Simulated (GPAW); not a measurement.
The system is CsLi2.

```
Cs Li
1.0
     3.96633    0.00000    0.00000
    -1.98317    3.43495    0.00000
     0.00000    0.00000   10.02838
Cs Li
1 2
Direct
  0.00000 0.00000 0.00000
  0.33333 0.66667 0.34863
  0.33333 0.66667 0.65137
```

The cell was built by a generator and needn't be a form met in nature.

| Property | Result |
| --- | --- |
| Program | GPAW 26.7.0 |
| Task | relaxation of cell and atoms |
| Functional | LDA |
| Potentials or basis | the program's PAW data sets (release 1.2.1) made for this functional |
| Cutoff | 800 eV |
| Basis | pw |
| k mesh | 8 × 8 × 3 |
| Occupations | fermi-dirac, width 0.05 eV |
| Spin | no spin polarisation |

At the start: pressure -0.7 GPa; volume 45.54 Å³/atom.

Task: Where does the relaxation end?

Result: Over 9 steps the energy falls by 20.6 meV/atom and the volume is 37.60 Å³/atom (-17.4 %); space group P-6m2 (No. 187, to 0.05 Å).

The path:
```csv
step,energy change (eV),largest force (eV/Å),pressure (GPa),volume (Å³)
1,0.0000,0.0198,-0.70,136.63
2,-0.0017,0.0196,-0.69,136.24
3,-0.0564,0.0335,0.13,112.18
4,-0.0580,0.0230,-0.02,114.97
5,-0.0581,0.0238,-0.01,114.59
6,-0.0592,0.0241,0.07,112.80
7,-0.0603,0.0191,0.10,111.86
8,-0.0614,0.0087,0.07,112.01
9,-0.0618,0.0034,0.02,112.81
```

Final structure:
```
Cs Li
1.0
     3.67582    0.00000    0.00000
    -1.83791    3.18336    0.00000
     0.00000    0.00000    9.64085
Cs Li
1 2
Direct
  0.00000 0.00000 0.00000
  0.33333 0.66667 0.34833
  0.33333 0.66667 0.65167
```

Caveat: the real-space grid changes only in steps as the cell moves; the volume moved by over 15 % at a fixed basis, so the end points are rough.

The LDA cell relaxation behind this (3 atoms in its input) needed 3.1 min (wall time) on one thread of Arm Neoverse V2. The host was shared, so the time is rough.
